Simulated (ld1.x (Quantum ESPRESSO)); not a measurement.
# Pseudopotential generation for vanadium: PAW, PBE

Task: generate the file, and judge it by its errors in other configurations, its logarithmic derivatives, its ghosts and its cutoff.

Method: ld1.x (Quantum ESPRESSO) 7.5, PBE, scalar-relativistic.

1 further run of the same task is left out (set aside as unsound or not needed).

## Step 1: The atom and the settings

The settings as typed:

```
element                 : vanadium (V, Z = 23)
type                    : PAW
frozen core             : [Ne] 3s2
valence charge          : 11
reference configuration : 3p6 3d3 4s1 4p0 (charge +1)
partial waves           : 4s (bound): rcut 1.95, rcutus 2.50 bohr; 4s channel at 3.1 Ry: rcut 1.95, rcutus 2.50 bohr; 3p (bound): rcut 1.40, rcutus 1.55 bohr; 4p (bound, empty): rcut 1.40, rcutus 1.55 bohr; 3d (bound): rcut 1.70, rcutus 2.30 bohr; 3d channel at -0.35 Ry: rcut 1.70, rcutus 2.30 bohr
local potential         : all-electron potential smoothed inside 2.22 bohr (lloc = -2)
core correction         : Bessel-smoothed model core, default radius (core density twice the valence density)
augmentation charge     : PSQ, inside the norm-conserving radii
```

## Step 2: The generation run

File V.in:

```
 &input
   title='V', zed=23., rel=1, dft='PBE', iswitch=3,
   config='[Ar] 3d3 4s1 4p0',
   nld=3, rlderiv=2.70, eminld=-6.0, emaxld=5.0, deld=0.02
 /
 &inputp
   pseudotype=3, lpaw=.true., tm=.true., lloc=-2, rcloc=2.22,
   nlcc=.true., new_core_ps=.true.,
   which_augfun='PSQ', rmatch_augfun_nc=.true.,
   file_pseudopw='V.UPF', file_wfcaegen='ae.wfc', file_wfcncgen='nc.wfc', file_beta='beta', file_chi='chi', file_wfcusgen='us.wfc'
 /
6
4S  1  0   1.00   0.00  1.95  2.50  0.0
4S  1  0   0.00   3.10  1.95  2.50  0.0
3P  2  1   6.00   0.00  1.40  1.55  0.0
4P  3  1   0.00   0.00  1.40  1.55  0.0
3D  3  2   3.00   0.00  1.70  2.30  0.0
3D  3  2   0.00  -0.35  1.70  2.30  0.0
 &test
   configts(1)='3p6 3d3 4s1 4p0'
 /
```

Launch:

```
$ ld1.x < V.in > V.out
```

Output in V.out (without the banner and most projector matrices):

```text
     Program LD1 v.7.5
     --------------------------- All-electron run ----------------------------

     V
     scalar relativistic calculation

     atomic number is 23.00
     dft =PBE   lsd =0 sic =0 latt =0  beta=0.20 tr2=1.0E-14
     Exchange-correlation= PBE
                           (   1   4   3   4   0   0   0)
     mesh =1181 r(mesh) = 100.93793 a.u. xmin = -7.00 dx = 0.01250
     1 Ry =  13.60569312 eV, c = 137.03599908

     n l     nl                  e(Ry)          e(Ha)          e(eV)
     1 0     1S 1( 2.00)      -394.8615      -197.4308     -5372.3651
     2 0     2S 1( 2.00)       -44.8464       -22.4232      -610.1663
     2 1     2P 1( 6.00)       -37.5357       -18.7678      -510.6988
     3 0     3S 1( 2.00)        -5.7207        -2.8604       -77.8346
     3 1     3P 1( 6.00)        -3.7962        -1.8981       -51.6505
     3 2     3D 1( 3.00)        -0.9285        -0.4642       -12.6326
     4 0     4S 1( 1.00)        -0.8012        -0.4006       -10.9002
     4 1     4P 1( 0.00)        -0.5023        -0.2512        -6.8345

     final scf error:  4.0E-15 reached in  22 iterations

     Etot =   -1897.444328 Ry,    -948.722164 Ha,  -25816.045246 eV

     Ekin =    1915.055809 Ry,     957.527904 Ha,   26055.661649 eV
     Encl =   -4504.197628 Ry,   -2252.098814 Ha,  -61282.730690 eV
     Eh   =     781.589483 Ry,     390.794741 Ha,   10634.066648 eV
     Exc  =     -89.891992 Ry,     -44.945996 Ha,   -1223.042853 eV

     normalization and overlap integrals

     s(1S/1S) =  1.000000  <r> =   0.0664  <r2> =    0.0059  r(max) =   0.0435
     s(2S/2S) =  1.000000  <r> =   0.3082  <r2> =    0.1123  r(max) =   0.2565
     s(2P/2P) =  1.000000  <r> =   0.2741  <r2> =    0.0926  r(max) =   0.2074
     s(3S/3S) =  1.000000  <r> =   0.9489  <r2> =    1.0389  r(max) =   0.8204
     s(3P/3P) =  1.000000  <r> =   1.0167  <r2> =    1.2183  r(max) =   0.8411
     s(3D/3D) =  1.000000  <r> =   1.3832  <r2> =    2.5165  r(max) =   0.8954
     s(4S/4S) =  1.000000  <r> =   3.0431  <r2> =   10.5559  r(max) =   2.5909
     s(4P/4P) =  1.000000  <r> =   3.7888  <r2> =   16.4498  r(max) =   3.2043

     ------------------------ End of All-electron run ------------------------

     --------------------- Generating PAW atomic setup --------------------

      Generating local potential from pseudized AE potential:
      Matching radius rcloc =   2.2200
      Enforcing V''(0)=0 (lloc=-2)

      Local pseudo, rcloc= 2.202 Estimated cut-off energy=     6.56 Ry

      Computing core charge for nlcc:

       r > 0.50 : true rho core
      Core charge pseudized with two Bessel functions
      Integrated core pseudo-charge :   7.77
      Wfc-us  4S rcutus= 2.496  Estimated cut-off energy=     7.02 Ry
      Wfc-us  4S rcutus= 2.496  Estimated cut-off energy=    15.08 Ry
      Wfc-us  3P rcutus= 1.552  Estimated cut-off energy=    34.57 Ry
      Wfc-us  4P rcutus= 1.552  Estimated cut-off energy=    63.43 Ry
      Wfc-us  3D rcutus= 2.315  Estimated cut-off energy=    21.92 Ry
      Wfc-us  3D rcutus= 2.315  Estimated cut-off energy=    36.90 Ry

     Required augmentation: PSQ   radius:    2.500000

     Q pseudized with Bessel functions
     Expected ecutrho=     228.1009 due to l1=  1   l2=  2

     Estimated PAW energy = -169.546491 Ryd

     The PAW screened D coefficients
     0.46184     0.50350     0.00000     0.00000     0.00000     0.00000
     0.50350     0.71515     0.00000     0.00000     0.00000     0.00000
     0.00000     0.00000    -5.04593    -1.31331     0.00000     0.00000
     0.00000     0.00000    -1.31331    -0.68304     0.00000     0.00000
     0.00000     0.00000     0.00000     0.00000    -1.31292    -0.84900
     0.00000     0.00000     0.00000     0.00000    -0.84900    -0.86889

     The PAW descreened D coefficients (US)
     0.36615     0.38903     0.00000     0.00000     0.00000     0.00000
     0.38903     0.27626     0.00000     0.00000     0.00000     0.00000
     0.00000     0.00000    -4.20132    -1.40208     0.00000     0.00000
     0.00000     0.00000    -1.40208    -0.82839     0.00000     0.00000
     0.00000     0.00000     0.00000     0.00000     0.59453     0.17682
     0.00000     0.00000     0.00000     0.00000     0.17682    -0.41071

     ------------------- End of pseudopotential generation -------------------

     [... the all-electron block is printed once more ...]


     Computing logarithmic derivative in   2.70682
     Computing logarithmic derivative in   2.70682
     Computing the partial wave expansion
     R is outside the sphere for l=    0 j= 0.00
     R is outside the sphere for l=    0 j= 0.00
     R is outside the sphere for l=    1 j= 0.00
     R is outside the sphere for l=    1 j= 0.00
     R is outside the sphere for l=    2 j= 0.00
     R is outside the sphere for l=    2 j= 0.00

     ---------------------- Testing the pseudopotential ----------------------

     V
     scalar relativistic calculation

     atomic number is 23.00   valence charge is 11.00
     dft = SLA  PW   PBX  PBC   lsd =0 sic =0 latt =0  beta=0.20 tr2=1.0E-14
     mesh =1181 r(mesh) = 100.93793 xmin = -7.00 dx = 0.01250

     n l     nl             e AE (Ry)        e PS (Ry)    De AE-PS (Ry)
     2 1     3P   1( 6.00)       -3.79624       -3.79624       -0.00000
     3 2     3D   1( 3.00)       -0.92848       -0.92848        0.00000
     1 0     4S   1( 1.00)       -0.80115       -0.80115        0.00000
     3 1     4P   1( 0.00)       -0.50232       -0.50232       -0.00000

     eps = 1.1E-15  iter =  3

     Etot =   -1897.444328 Ry,    -948.722164 Ha,  -25816.045246 eV
     Etotps =  -169.546491 Ry,     -84.773245 Ha,   -2306.797520 eV

     Ekin =     127.690563 Ry,      63.845281 Ha,    1737.318610 eV
     Encl =    -280.093526 Ry,    -140.046763 Ha,   -3810.866566 eV
     Ehrt =      72.748465 Ry,      36.374233 Ha,     989.793295 eV
     Ecxc =     -89.891992 Ry,     -44.945996 Ha,   -1223.042860 eV
     (Ecc =     -25.181310 Ry,     -12.590655 Ha,    -342.609179 eV)

     ---------------------- End of pseudopotential test ----------------------
```

Run time: 2.3 s. Hardware: 1 thread, shared host. This counts the later configuration tests of the new file too.

Partial waves on a coarse radial grid (AE all-electron, PS pseudo):

| r (bohr) | 3d AE | 3d PS | 4s AE | 4s PS |
| --- | --- | --- | --- | --- |
| 0.125 | 0.0670 | 0.0012 | 0.0941 | 0.0247 |
| 0.250 | 0.2617 | 0.0094 | 0.1605 | 0.0500 |
| 0.375 | 0.4719 | 0.0302 | -0.0097 | 0.0767 |
| 0.500 | 0.6381 | 0.0673 | -0.1865 | 0.1053 |
| 0.625 | 0.7490 | 0.1211 | -0.2829 | 0.1363 |
| 0.750 | 0.8087 | 0.1893 | -0.2932 | 0.1697 |
| 0.875 | 0.8283 | 0.2669 | -0.2396 | 0.2058 |
| 1.000 | 0.8199 | 0.3471 | -0.1477 | 0.2444 |
| 1.125 | 0.7935 | 0.4223 | -0.0379 | 0.2851 |
| 1.250 | 0.7566 | 0.4857 | 0.0757 | 0.3273 |
| 1.375 | 0.7139 | 0.5319 | 0.1844 | 0.3703 |
| 1.500 | 0.6688 | 0.5580 | 0.2832 | 0.4134 |
| 1.625 | 0.6233 | 0.5639 | 0.3696 | 0.4554 |
| 1.750 | 0.5787 | 0.5520 | 0.4428 | 0.4953 |
| 1.875 | 0.5359 | 0.5267 | 0.5030 | 0.5322 |
| 2.000 | 0.4951 | 0.4932 | 0.5507 | 0.5650 |
| 2.125 | 0.4567 | 0.4567 | 0.5871 | 0.5928 |
| 2.250 | 0.4208 | 0.4208 | 0.6133 | 0.6148 |
| 2.375 | 0.3872 | 0.3872 | 0.6304 | 0.6306 |
| 2.500 | 0.3559 | 0.3559 | 0.6395 | 0.6395 |
| 2.625 | 0.3269 | 0.3269 | 0.6417 | 0.6417 |
| 2.750 | 0.2999 | 0.2999 | 0.6379 | 0.6379 |
| 2.875 | 0.2749 | 0.2749 | 0.6292 | 0.6292 |
| 3.000 | 0.2517 | 0.2517 | 0.6163 | 0.6163 |
| 3.125 | 0.2302 | 0.2302 | 0.6000 | 0.6000 |
| 3.250 | 0.2104 | 0.2104 | 0.5809 | 0.5809 |

(Part 1 of 2 ends here.)
